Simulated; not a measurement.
**NaH3: which structure is lowest**

2 trial structures of NaH3 are relaxed, then compared.

Method: DFT PBE, scalar-relativistic, plane waves, PAW.

## Step 1: The starting structure

The structure is trigonal, space group R-3c (No. 167). The conventional cell has a = 4.888 Å, b = 4.888 Å, c = 12.339 Å, α = 90.00°, β = 90.00°, γ = 120.00°. Na (site symmetry -3) has 6 H at 1.78 Å as nearest neighbours. Around H (site symmetry 2) lie 2 Na at 1.78 Å.

Structure file:

```xyz
8
Lattice="2.4440 1.4110 4.1130 -2.4440 1.4110 4.1130 0.0000 -2.8221 4.1130" Properties=species:S:1:pos:R:3 pbc="T T T"
Na    0.0000    0.0000    6.1694
Na    0.0000    0.0000    0.0000
H    -0.3544   -1.4110    5.1412
H     1.3992    0.3986    5.1412
H    -1.0448    1.0124    5.1412
H     0.3544    1.4110    7.1977
H    -1.3992   -0.3986    7.1977
H     1.0448   -1.0124    7.1977
```

This is candidate A: AlF3 type (R-3c, No. 167).

## Step 2: Quick check of gap, pressure and forces (candidate A)

Contents of input.yaml:

```yaml
crystal:
  lattice:
    - [2.4439936545, 1.4110403943, 4.1129574034]
    - [-2.4439936545, 1.4110403943, 4.1129574034]
    - [0.0, -2.8220807886, 4.1129574034]
  atoms:
    - { symbol: Na, position: [0.5, 0.5, 0.5] }
    - { symbol: Na, position: [0.0, 0.0, 0.0] }
    - { symbol: H, position: [0.1775, 0.3225, 0.75] }
    - { symbol: H, position: [0.75, 0.1775, 0.3225] }
    - { symbol: H, position: [0.3225, 0.75, 0.1775] }
    - { symbol: H, position: [0.8225, 0.6775, 0.25] }
    - { symbol: H, position: [0.25, 0.8225, 0.6775] }
    - { symbol: H, position: [0.6775, 0.25, 0.8225] }
basis:
  ecutwfc: 420
kpoints:
  mp_grid: { grid: [6, 6, 6] }
hamiltonian:
  xc: pbe
scf:
  occupations: { method: gaussian, width: 0.1 }
  lower_state_search: "off"
output:
  forces: true
  stress: true
  eigenvalues: true
```

Run with:

```bash
$ dft run input.yaml --threads 1 --pin off --max-ram 2560MiB --backend cpu --events-out ev --progress --plain --runs-dir out
```

Standard output, shortened:

```text
Warning: RAYON_NUM_THREADS=1 ignored (pool sized by the plan → 1); use --threads N
[...]
Pseudopotentials: kind: paw
Pseudopotential: Na, paw, valence charge 9, recommended cutoff 420 eV (normal), Na.paw
Pseudopotential: H, paw, valence charge 1, recommended cutoff 420 eV (normal), H.paw
Functional definition: PBE
[...]
Crystal: 8 atoms, lattice volume = 85.103 Å³
Basis set: ecut = 420 eV, 1675 PW (Γ), exchange–correlation on 72×72×72 points (8 copies of the dense FFT grid, shifted against one another)
Bands: 20, of which v1, the nominal top of the filled ones, is band 12 counted from 1 (11 counted from 0)
Symmetry: 12 space group operations
Space group: R-3c (ITA 167), of the structure as read, at distance tolerance 4.4e-5 Å
[...]
  atom   3  H     -0.48779036     0.00000000     0.00000000
  atom   4  H      0.24389518    -0.42243884    -0.00000000
  atom   5  H      0.24389518     0.42243884    -0.00000000
  atom   6  H      0.48779036     0.00000000     0.00000000
  atom   7  H     -0.24389518     0.42243884    -0.00000000
  atom   8  H     -0.24389518    -0.42243884     0.00000000
[...]
--- Stress (GPa, compression-positive) ---
       15.848097       0.000000       0.000000
        0.000000      15.848097       0.000000
       -0.000000       0.000000      15.563392
  P = ⅓ Tr σ = 15.7532 GPa (157.532 kbar)
--- Band table (eV; the first three rows and the last of 32) ---
  k-point 0: bands = ["-50.2979", "-50.2890", "-22.3180", "-22.3162", "-22.3162", "-22.2400", "-22.2400", "-22.2362", "-5.8361", "-1.0005", "-0.8644", "-0.8644", "-0.2576", "-0.2576", "6.2152", "6.8307", "6.8307", "9.0743", "9.1240", "9.2044"]
[...]
```

Wall time 3.6 s (1 thread of Intel Xeon Platinum 8259CL at 2.50GHz (Skylake/Cascade Lake), shared host); peak memory 0.41 GiB.

The probe gives pressure 15.8 GPa, largest force 0.49 eV/Å, gap on this mesh none (metal). With stress or forces this large, a rough relaxation on a coarse mesh goes ahead of the careful one.

## Step 3: A loose first relaxation (candidate A)

input.yaml: that of step 2 with these lines changed.

```diff
@@ -27 +27,6 @@
   eigenvalues: true
+relax:
+  adjacent_minimum: "off"
+  f_tol: 0.04
+  max_steps: 70
+  cell: { stress_tol: 0.4 }
```

Run with:

```bash
$ dft run input.yaml --threads 1 --pin off --max-ram 2560MiB --backend cpu --events-out ev --progress --plain --runs-dir out
```

Standard output:

```text
Warning: RAYON_NUM_THREADS=1 ignored (pool sized by the plan → 1); use --threads N
Engine: dft, x86_64-unknown-linux-gnu
Pseudopotentials: kind: paw
Pseudopotential: Na, paw, valence charge 9, recommended cutoff 420 eV (normal), Na.paw
Pseudopotential: H, paw, valence charge 1, recommended cutoff 420 eV (normal), H.paw
Functional definition: PBE
  parameter kappa = 0.804
  parameter beta = 0.06672455060314922
  exchange = pbe_x(kappa = kappa, mu = beta*pi^2/3)
  correlation = pbe_c(beta = beta)
Crystal: 8 atoms, lattice volume = 85.103 Å³
Basis set: ecut = 420 eV, 1675 PW (Γ), exchange–correlation on 72×72×72 points (8 copies of the dense FFT grid, shifted against one another)
Bands: 20, of which v1, the nominal top of the filled ones, is band 12 counted from 1 (11 counted from 0)
Symmetry: 12 space group operations
Space group: R-3c (ITA 167), of the structure as read, at distance tolerance 4.4e-5 Å
k-points: 32 of 216
Non-local potential: Na, projectors of the file, l = 0: 3, l = 1: 2, l = 2: 1
Non-local potential: H, projectors of the file, l = 0: 2, l = 1: 1
PAW form: soft (Blöchl's): semilocal exchange-correlation on the pseudo side does not see the compensation charge
PAW one-centre angular grid: Na, 110 points (default); XC on 64 Gauss nodes
PAW one-centre angular grid: H, 110 points (default); XC on 64 Gauss nodes
Initial density: superposition of atomic densities (neutral atoms: chi_scale 0, normalization atom), corrected by the library's trained network
Initial wavefunctions: pseudopotential atomic-orbital guess
Functional: x = pbe(κ = 0.804, μ = 0.2195149727645171), c = pbe(β = 0.06672455060314922)
SCF iter   1: F=—  HF=-3055.599193 eV  |F-HF|=—  |Δ(HF+E_count)|=         —  Δρ=4.19e-3  dr2=8.82e-3  ethr=1.77e-3  ⟨swp⟩=5.1  Hψ=2970  notcnv=0  defer=46
preconditioner: auto → LDOS  [metal: Δε(μ)=0.021 eV  Ē_g=8.934 eV  σ=0.100 eV  W_gap=0.12  n_scr=14 (ndim 8)  ℏωp=11.4 eV  f_vac=0.043  D(μ)=4.52/eV (n_scr^D=52)  β→1.0]
SCF iter   2: F=—  HF=-3055.610567 eV  |F-HF|=—  |Δ(HF+E_count)|=   1.14e-2  Δρ=2.18e-3  dr2=2.20e-3  ethr=3.67e-5  ⟨swp⟩=2.0  Hψ=1470  notcnv=0  defer=66
SCF iter   3: F=—  HF=-3055.610661 eV  |F-HF|=—  |Δ(HF+E_count)|=   9.44e-5  Δρ=1.36e-3  dr2=8.85e-4  ethr=9.19e-6  ⟨swp⟩=2.2  Hψ=909  notcnv=0  defer=66
SCF iter   4: F=—  HF=-3055.610293 eV  |F-HF|=—  |Δ(HF+E_count)|=   3.69e-4  Δρ=4.95e-4  dr2=1.21e-4  ethr=3.69e-6  ⟨swp⟩=2.3  Hψ=941  notcnv=0  defer=66
SCF iter   5: F=—  HF=-3055.610387 eV  |F-HF|=—  |Δ(HF+E_count)|=   9.50e-5  Δρ=8.80e-5  dr2=4.85e-6  ethr=5.04e-7  ⟨swp⟩=2.2  Hψ=752  notcnv=0  defer=66
SCF iter   6: F=—  HF=-3055.610379 eV  |F-HF|=—  |Δ(HF+E_count)|=   8.51e-6  Δρ=2.00e-5  dr2=1.94e-7  ethr=2.02e-8  ⟨swp⟩=3.0  Hψ=921  notcnv=0  defer=66
SCF iter   7: F=-3055.610379 eV  HF=-3055.610379 eV  |F-HF|=1.61e-9  |Δ(HF+E_count)|=   2.13e-7  Δρ=2.03e-6  dr2=1.90e-9  ethr=4.17e-10  ⟨swp⟩=8.4  Hψ=2773  notcnv=0
SCF 1 converged in 7 iterations: F = -3055.610379 eV  dr2 = 1.90e-9
relax step   1: F+E_penalty+E_count = -3055.61037918 eV  Δ(F+E_penalty+E_count) = +0.000e0 eV  max|allowed force component| = 4.878e-1 eV/Å  Δτ_max = 0.0000 Å  P = +15.753 GPa  Ω = 85.103 Å³  (7 SCF iters, dr2 threshold 1.00e-7 eV, accepted)
Crystal: 8 atoms, lattice volume = 98.110 Å³
Basis set: ecut = 420 eV, 1941 PW (Γ), exchange–correlation on 72×72×72 points (8 copies of the dense FFT grid, shifted against one another)
Initial density: handed on by an earlier stage of this run
Initial wavefunctions: those handed on with the density
iter 1 solved again at ethr=9.95e-5 eV; its pass at ethr=3.10e-3 eV (dr2=2.39e-2 eV) is discarded
SCF iter   1: F=—  HF=-3056.696270 eV  |F-HF|=—  |Δ(HF+E_count)|=         —  Δρ=5.29e-3  dr2=2.40e-2  ethr=9.95e-5  ⟨swp⟩=1.9  Hψ=3567  notcnv=0
preconditioner: auto → LDOS  [metal: Δε(μ)=0.004 eV  Ē_g=8.425 eV  σ=0.100 eV  W_gap=0.02  n_scr=14 (ndim 8)  ℏωp=10.6 eV  f_vac=0.072  D(μ)=5.41/eV (n_scr^D=58)  β→1.0]
SCF iter   2: F=—  HF=-3056.693494 eV  |F-HF|=—  |Δ(HF+E_count)|=   2.78e-3  Δρ=2.96e-3  dr2=6.58e-3  ethr=9.95e-5  ⟨swp⟩=2.0  Hψ=1019  notcnv=0
SCF iter   3: F=—  HF=-3056.693935 eV  |F-HF|=—  |Δ(HF+E_count)|=   4.41e-4  Δρ=1.39e-3  dr2=1.20e-3  ethr=2.74e-5  ⟨swp⟩=1.0  Hψ=640  notcnv=0
SCF iter   4: F=—  HF=-3056.694406 eV  |F-HF|=—  |Δ(HF+E_count)|=   4.70e-4  Δρ=5.19e-4  dr2=1.72e-4  ethr=4.99e-6  ⟨swp⟩=2.2  Hψ=812  notcnv=0
SCF iter   5: F=—  HF=-3056.694392 eV  |F-HF|=—  |Δ(HF+E_count)|=   1.37e-5  Δρ=2.07e-4  dr2=3.00e-5  ethr=7.15e-7  ⟨swp⟩=2.1  Hψ=951  notcnv=0
SCF iter   6: F=-3056.694414 eV  HF=-3056.694413 eV  |F-HF|=9.06e-7  |Δ(HF+E_count)|=   2.11e-5  Δρ=2.98e-5  dr2=7.42e-7  ethr=3.33e-9  ⟨swp⟩=3.8  Hψ=2729  notcnv=0
SCF 2 converged in 6 iterations: F = -3056.694414 eV  dr2 = 7.42e-7
relax step   2: F+E_penalty+E_count = -3056.69441385 eV  Δ(F+E_penalty+E_count) = -1.084e0 eV  max|allowed force component| = 3.561e-1 eV/Å  Δτ_max = 0.0543 Å  P = +8.392 GPa  Ω = 98.110 Å³  energy of the carried Pulay correction = -1.034e-2 eV  (6 SCF iters, dr2 threshold 8.00e-7 eV, accepted)
Crystal: 8 atoms, lattice volume = 110.184 Å³
Basis set: ecut = 420 eV, 2121 PW (Γ), exchange–correlation on 72×72×72 points (8 copies of the dense FFT grid, shifted against one another)
iter 1 solved again at ethr=1.05e-4 eV; its pass at ethr=3.10e-3 eV (dr2=2.51e-2 eV) is discarded
SCF iter   1: F=—  HF=-3057.370713 eV  |F-HF|=—  |Δ(HF+E_count)|=         —  Δρ=4.94e-3  dr2=2.51e-2  ethr=1.05e-4  ⟨swp⟩=1.5  Hψ=3609  notcnv=0
preconditioner: auto → LDOS  [metal: Δε(μ)=0.012 eV  Ē_g=7.911 eV  σ=0.100 eV  W_gap=0.07  n_scr=14 (ndim 8)  ℏωp=10.0 eV  f_vac=0.067  D(μ)=5.02/eV (n_scr^D=58)  β→1.0]
SCF iter   2: F=—  HF=-3057.370035 eV  |F-HF|=—  |Δ(HF+E_count)|=   6.77e-4  Δρ=1.73e-3  dr2=3.41e-3  ethr=1.04e-4  ⟨swp⟩=2.3  Hψ=908  notcnv=0
SCF iter   3: F=—  HF=-3057.370507 eV  |F-HF|=—  |Δ(HF+E_count)|=   4.72e-4  Δρ=7.69e-4  dr2=4.94e-4  ethr=1.42e-5  ⟨swp⟩=2.0  Hψ=784  notcnv=0
SCF iter   4: F=—  HF=-3057.370592 eV  |F-HF|=—  |Δ(HF+E_count)|=   8.45e-5  Δρ=4.62e-4  dr2=1.36e-4  ethr=2.06e-6  ⟨swp⟩=2.1  Hψ=906  notcnv=0
SCF iter   5: F=—  HF=-3057.370534 eV  |F-HF|=—  |Δ(HF+E_count)|=   5.77e-5  Δρ=1.56e-4  dr2=2.20e-5  ethr=5.66e-7  ⟨swp⟩=2.0  Hψ=896  notcnv=0
SCF iter   6: F=-3057.370547 eV  HF=-3057.370546 eV  |F-HF|=7.50e-7  |Δ(HF+E_count)|=   1.21e-5  Δρ=2.47e-5  dr2=6.01e-7  ethr=3.33e-9  ⟨swp⟩=3.1  Hψ=2235  notcnv=0
SCF 3 converged in 6 iterations: F = -3057.370547 eV  dr2 = 6.01e-7
relax step   3: F+E_penalty+E_count = -3057.37054699 eV  Δ(F+E_penalty+E_count) = -6.761e-1 eV  max|allowed force component| = 2.957e-1 eV/Å  Δτ_max = 0.1069 Å  P = +3.538 GPa  Ω = 110.184 Å³  energy of the carried Pulay correction = -1.872e-2 eV  (6 SCF iters, dr2 threshold 8.00e-7 eV, accepted)
[... from here on, the SCF cycles and remarks between the steps are left out ...]
relax step   4: F+E_penalty+E_count = -3057.94680843 eV  Δ(F+E_penalty+E_count) = -5.763e-1 eV  max|allowed force component| = 2.664e-1 eV/Å  Δτ_max = 0.1863 Å  P = -0.244 GPa  Ω = 118.469 Å³  energy of the carried Pulay correction = -2.391e-2 eV  (6 SCF iters, dr2 threshold 8.00e-7 eV, accepted)
relax step   5: F+E_penalty+E_count = -3058.47506569 eV  Δ(F+E_penalty+E_count) = -5.283e-1 eV  max|allowed force component| = 2.776e-1 eV/Å  Δτ_max = 0.1849 Å  P = -2.716 GPa  Ω = 118.354 Å³  energy of the carried Pulay correction = -2.384e-2 eV  (6 SCF iters, dr2 threshold 8.00e-7 eV, accepted)
relax step   6: F+E_penalty+E_count = -3059.00562424 eV  Δ(F+E_penalty+E_count) = -5.306e-1 eV  max|allowed force component| = 2.769e-1 eV/Å  Δτ_max = 0.1539 Å  P = -4.469 GPa  Ω = 114.347 Å³  energy of the carried Pulay correction = -2.138e-2 eV  (6 SCF iters, dr2 threshold 8.00e-7 eV, accepted)
relax step   7: F+E_penalty+E_count = -3059.50703243 eV  Δ(F+E_penalty+E_count) = -5.014e-1 eV  max|allowed force component| = 2.524e-1 eV/Å  Δτ_max = 0.1171 Å  P = -5.614 GPa  Ω = 108.779 Å³  energy of the carried Pulay correction = -1.780e-2 eV  (6 SCF iters, dr2 threshold 8.00e-7 eV, accepted)
relax step   8: F+E_penalty+E_count = -3060.00428537 eV  Δ(F+E_penalty+E_count) = -4.973e-1 eV  max|allowed force component| = 2.808e-1 eV/Å  Δτ_max = 0.0990 Å  P = -6.407 GPa  Ω = 102.427 Å³  energy of the carried Pulay correction = -1.346e-2 eV  (6 SCF iters, dr2 threshold 8.00e-7 eV, accepted)
relax step   9: F+E_penalty+E_count = -3060.60266652 eV  Δ(F+E_penalty+E_count) = -5.984e-1 eV  max|allowed force component| = 3.761e-1 eV/Å  Δτ_max = 0.1229 Å  P = -7.016 GPa  Ω = 95.553 Å³  energy of the carried Pulay correction = -8.428e-3 eV  (6 SCF iters, dr2 threshold 8.00e-7 eV, accepted)
relax step  10: F+E_penalty+E_count = -3061.30979671 eV  Δ(F+E_penalty+E_count) = -7.071e-1 eV  max|allowed force component| = 4.293e-1 eV/Å  Δτ_max = 0.0978 Å  P = -6.476 GPa  Ω = 85.829 Å³  energy of the carried Pulay correction = -6.188e-4 eV  (6 SCF iters, dr2 threshold 8.00e-7 eV, accepted)
relax step  11: F+E_penalty+E_count = -3062.04088972 eV  Δ(F+E_penalty+E_count) = -7.311e-1 eV  max|allowed force component| = 3.559e-1 eV/Å  Δτ_max = 0.1340 Å  P = -4.236 GPa  Ω = 75.552 Å³  energy of the carried Pulay correction = +8.661e-3 eV  (6 SCF iters, dr2 threshold 8.00e-7 eV, accepted)
relax step  12: F+E_penalty+E_count = -3062.19106555 eV  Δ(F+E_penalty+E_count) = -1.502e-1 eV  max|allowed force component| = 5.383e-1 eV/Å  Δτ_max = 0.1937 Å  P = +3.227 GPa  Ω = 66.942 Å³  energy of the carried Pulay correction = +1.741e-2 eV  (6 SCF iters, dr2 threshold 8.00e-7 eV, accepted)
relax step  13: F+E_penalty+E_count = -3062.33824785 eV  Δ(F+E_penalty+E_count) = -1.472e-1 eV  max|allowed force component| = 1.175e-1 eV/Å  Δτ_max = 0.1114 Å  P = -0.366 GPa  Ω = 67.999 Å³  energy of the carried Pulay correction = +1.628e-2 eV  (6 SCF iters, dr2 threshold 8.00e-7 eV, accepted)
relax step  14: F+E_penalty+E_count = -3062.34946137 eV  Δ(F+E_penalty+E_count) = -1.121e-2 eV  max|allowed force component| = 1.320e-2 eV/Å  Δτ_max = 0.0266 Å  P = +0.203 GPa  Ω = 67.930 Å³  energy of the carried Pulay correction = +1.635e-2 eV  (6 SCF iters, dr2 threshold 8.00e-7 eV, accepted)
Basis set: ecut = 420 eV, 1287 PW (Γ), exchange–correlation on 60×60×60 points (8 copies of the dense FFT grid, shifted against one another)
Initial wavefunctions: pseudopotential atomic-orbital guess (no wavefunctions were taken with the density)
iter 1 solved again at ethr=1.41e-7 eV; its pass at ethr=3.10e-3 eV (dr2=3.37e-5 eV) is discarded
SCF iter   1: F=—  HF=-3062.347365 eV  |F-HF|=—  |Δ(HF+E_count)|=         —  Δρ=5.23e-4  dr2=9.72e-6  ethr=1.41e-7  ⟨swp⟩=3.0  Hψ=4305  notcnv=0
preconditioner: auto → none  [insulator: Δε(μ)=0.097 eV  Ē_g=10.612 eV  σ=0.100 eV  W_gap=0.50  n_scr=14 (ndim 8)  ℏωp=12.7 eV  f_vac=0.000  D(μ)=1.54/eV (n_scr^D=12)  ε∞_Penn≈2.4]
SCF iter   2: F=—  HF=-3062.348338 eV  |F-HF|=—  |Δ(HF+E_count)|=   9.73e-4  Δρ=2.63e-4  dr2=2.47e-6  ethr=4.05e-8  ⟨swp⟩=2.1  Hψ=804  notcnv=0
SCF iter   3: F=—  HF=-3062.348657 eV  |F-HF|=—  |Δ(HF+E_count)|=   3.19e-4  Δρ=9.20e-6  dr2=1.39e-8  ethr=1.03e-8  ⟨swp⟩=3.0  Hψ=1032  notcnv=0
iter 4 did not close the SCF: its close was put off for the readings that it lacked (scf_convergence_deferred on its scf_iter line)
SCF iter   4: F=-3062.348657 eV  HF=-3062.348657 eV  |F-HF|=5.11e-9  |Δ(HF+E_count)|=   1.49e-7  Δρ=1.79e-6  dr2=9.70e-10  ethr=5.77e-11  ⟨swp⟩=2.0  Hψ=1027  notcnv=0
iter 5 did not close the SCF: its close was put off for the readings that it lacked (scf_convergence_deferred on its scf_iter line)
SCF iter   5: F=-3062.348657 eV  HF=-3062.348657 eV  |F-HF|=2.29e-10  |Δ(HF+E_count)|=   5.12e-9  Δρ=4.27e-7  dr2=2.77e-11  ethr=4.04e-12  ⟨swp⟩=3.0  Hψ=1034  notcnv=0
SCF iter   6: F=-3062.348657 eV  HF=-3062.348657 eV  |F-HF|=5.00e-12  |Δ(HF+E_count)|=  2.45e-10  Δρ=4.67e-8  dr2=3.98e-13  ethr=1.00e-12  ⟨swp⟩=1.0  Hψ=1538  notcnv=0
SCF 15 converged in 6 iterations: F = -3062.348657 eV  dr2 = 3.98e-13
relax step  15: F+E_penalty+E_count = -3062.34865679 eV  Δ(F+E_penalty+E_count) = +8.046e-4 eV  max|allowed force component| = 1.011e-2 eV/Å  Δτ_max = 0.0000 Å  P = +0.176 GPa  Ω = 67.930 Å³  stress off target by 1.93e-1 GPa  SCF on the basis re-selected at this cell (its energy is not comparable with the rows above)  (6 SCF iters)
basis re-selected at this cell: Δ(F+E_penalty+E_count) = +8.046e-4 eV, ΔP = -0.027 GPa vs the last step (what re-selecting the basis moved, of the pressure what is left beyond the Pulay correction that the steps carried, after the strain that the cell walked since its last selection, with what the two solves' SCF thresholds leave and, on support functions, any second-order correction that the steps lacked; it is no measure of the basis error at this ecutwfc). The dense FFT grid was sized anew with the basis: this SCF ran on 30×30×30 points, the steps before it on 36×36×36, so part of this shift can come from that change (see relax.cell in the input reference). This SCF's stress stands 1.93e-1 GPa from its target on what of the cell is left free (relax.cell.stress_tol is 4.00e-1 GPa) and its largest allowed force component is 1.01e-2 eV/Å (relax.f_tol is 4.00e-2 eV/Å): within both
SCF converged after 6 iterations
Free energy (F): -3062.348657 eV
Harris-Foulkes:  -3062.348657 eV  (|F-HF|=5.00e-12)
Internal energy: -3062.340967 eV  (E = F + TS)
E sigma→0 (E₀):  -3062.344812 eV
Entropy (-TS):   -0.007690 eV (-0.961 meV/atom)
Fermi energy:    2.847274 eV
--- Per-component energies (eV) ---
  E_band       = -462.493555
  E_kinetic    = 316.481472
  E_local      = -2691.094449  (includes V_loc(G=0)·N_el)
  E_nonlocal   = 237.973737
  E_hartree    = 961.350484
  E_xc         = -129.028429
  E_vxc        = -166.401881  (∫ρ·V_xc dr)
  E_paw        = -528.474371  (= ΣΔE_a)
  E_vpaw       = -82.147443  (= ΣTr[D̂ρ^β])
  E_aug_tail   = -0.005965  (compensation charges beyond the density's cutoff)
  E_ewald      = -1229.543446
  E_smearing   = -0.007690  (= −TS)
  E_closure    = -0.000000  (closes the sum)
  Σ components = -3062.348657   (vs F -3062.348657, Δ=0.00e0)
--- Forces (eV/Å), atoms counted from 1 ---
  atom   1  Na     0.00000000    -0.00000000    -0.00000000
  atom   2  Na    -0.00000000     0.00000000     0.00000000
  atom   3  H     -0.01010596     0.00000000     0.00000000
  atom   4  H      0.00505298    -0.00875201    -0.00000000
  atom   5  H      0.00505298     0.00875201    -0.00000000
  atom   6  H      0.01010596    -0.00000000    -0.00000000
  atom   7  H     -0.00505298     0.00875201     0.00000000
  atom   8  H     -0.00505298    -0.00875201     0.00000000
  max |Σ_I F_I| component: 1.16e-18 eV/Å
--- Stress (GPa, compression-positive) ---
        0.168224       0.000000       0.000000
        0.000000       0.168224      -0.000000
        0.000000       0.000000       0.192873
  P = ⅓ Tr σ = 0.1764 GPa (1.764 kbar)
--- Band table (eV; the first three rows and the last of 32) ---
  k-point 0: bands = ["-49.0979", "-49.0876", "-21.0550", "-21.0427", "-21.0427", "-21.0275", "-20.9783", "-20.9783", "-6.7960", "-3.3637", "1.8918", "1.8918", "5.2699", "5.2699", "8.1046", "8.5702", "8.5702", "9.4134", "11.5346", "11.5346"]
  k-point 1: bands = ["-49.0972", "-49.0882", "-21.0543", "-21.0395", "-21.0383", "-21.0305", "-20.9841", "-20.9826", "-6.6030", "-3.6508", "1.9902", "2.0399", "4.6999", "4.8811", "7.9499", "7.9902", "9.5521", "10.5247", "10.7979", "12.2932"]
  k-point 2: bands = ["-49.0952", "-49.0900", "-21.0521", "-21.0381", "-21.0297", "-21.0264", "-20.9983", "-20.9942", "-6.0569", "-4.3731", "2.2752", "2.4778", "3.6694", "4.0514", "7.8249", "8.2959", "9.6724", "11.6610", "11.8416", "12.3978"]
  k-point 31: bands = ["-49.0923", "-49.0923", "-21.0543", "-21.0543", "-21.0153", "-21.0153", "-21.0153", "-21.0153", "-4.7992", "-4.7992", "2.3880", "2.3880", "2.3880", "2.3880", "5.5703", "5.5703", "13.5984", "13.5984", "13.5984", "13.5984"]
--- Relaxed structure (14 steps of the walk, 14 accepted, 1 SCFs on fresh bases) ---
  F+E_penalty+E_count = -3062.34865679 eV   max|allowed force component| = 1.011e-2 eV/Å   (the final SCF, on the basis selected at the relaxed cell)
  cell:  # Å, volume = 67.9303 Å³
    - [2.563343208010209, 1.479946891170093, 2.9844159773016714]
    - [-2.563343208010209, 1.479946891170093, 2.9844159773016714]
    - [7.907355570657579e-34, -2.959893782340186, 2.9844159773016714]
  atoms:
    - { symbol: Na, position: [0.5, 0.5, 0.5] }
    - { symbol: Na, position: [3.2842946178395947e-19, 1.9254580849121042e-18, -2.2538875466960646e-18] }
    - { symbol: H, position: [-0.10197031720941074, 0.6019703172094106, 0.75] }
    - { symbol: H, position: [0.75, -0.10197031720941074, 0.6019703172094107] }
    - { symbol: H, position: [0.6019703172094107, 0.75, -0.10197031720941085] }
    - { symbol: H, position: [1.1019703172094109, 0.39802968279058937, 0.25000000000000006] }
    - { symbol: H, position: [0.2499999999999999, 1.1019703172094106, 0.39802968279058926] }
    - { symbol: H, position: [0.3980296827905893, 0.24999999999999994, 1.1019703172094109] }
```

Wall time 67 s (1 thread of Intel Xeon Platinum 8259CL at 2.50GHz (Skylake/Cascade Lake), shared host); peak memory 0.4 GiB.

Step by step:

```csv
step,E - E(step 1) (eV/cell),largest force component (eV/Å),pressure (GPa),volume (Å³)
1,0.0000,0.4878,15.75,85.10
2,-1.0840,0.3561,8.39,98.11
3,-1.7602,0.2957,3.54,110.18
4,-2.3364,0.2664,-0.24,118.47
5,-2.8647,0.2776,-2.72,118.35
6,-3.3952,0.2769,-4.47,114.35
7,-3.8967,0.2524,-5.61,108.78
8,-4.3939,0.2808,-6.41,102.43
9,-4.9923,0.3761,-7.02,95.55
10,-5.6994,0.4293,-6.48,85.83
11,-6.4305,0.3559,-4.24,75.55
12,-6.5807,0.5383,3.23,66.94
13,-6.7279,0.1175,-0.37,68.00
14,-6.7391,0.0132,0.20,67.93
15,-6.7383,0.0101,0.18,67.93
```

Step 1 is the start. Step 15 repeats the geometry before it on a plane-wave basis chosen anew for that cell, so its energy need not be comparable with the rows above.

Lengths and angles in the start's conventional setting:

|  | before | after | change |
| --- | --- | --- | --- |
| a (Å) | 4.888 | 5.127 | +4.9 % |
| b (Å) | 4.888 | 5.127 | +4.9 % |
| c (Å) | 12.339 | 8.953 | -27.4 % |
| volume (Å³/atom) | 10.64 | 8.49 | -20.2 % |
| shortest distance (Å) | 1.782 | 1.314 | -26.2 % |
| space group (0.01 Å) | R-3c | R-3c | same |

The run keeps the 12 symmetry operations of the start, so it could not have lowered the symmetry.

[end of part 1 of 3]
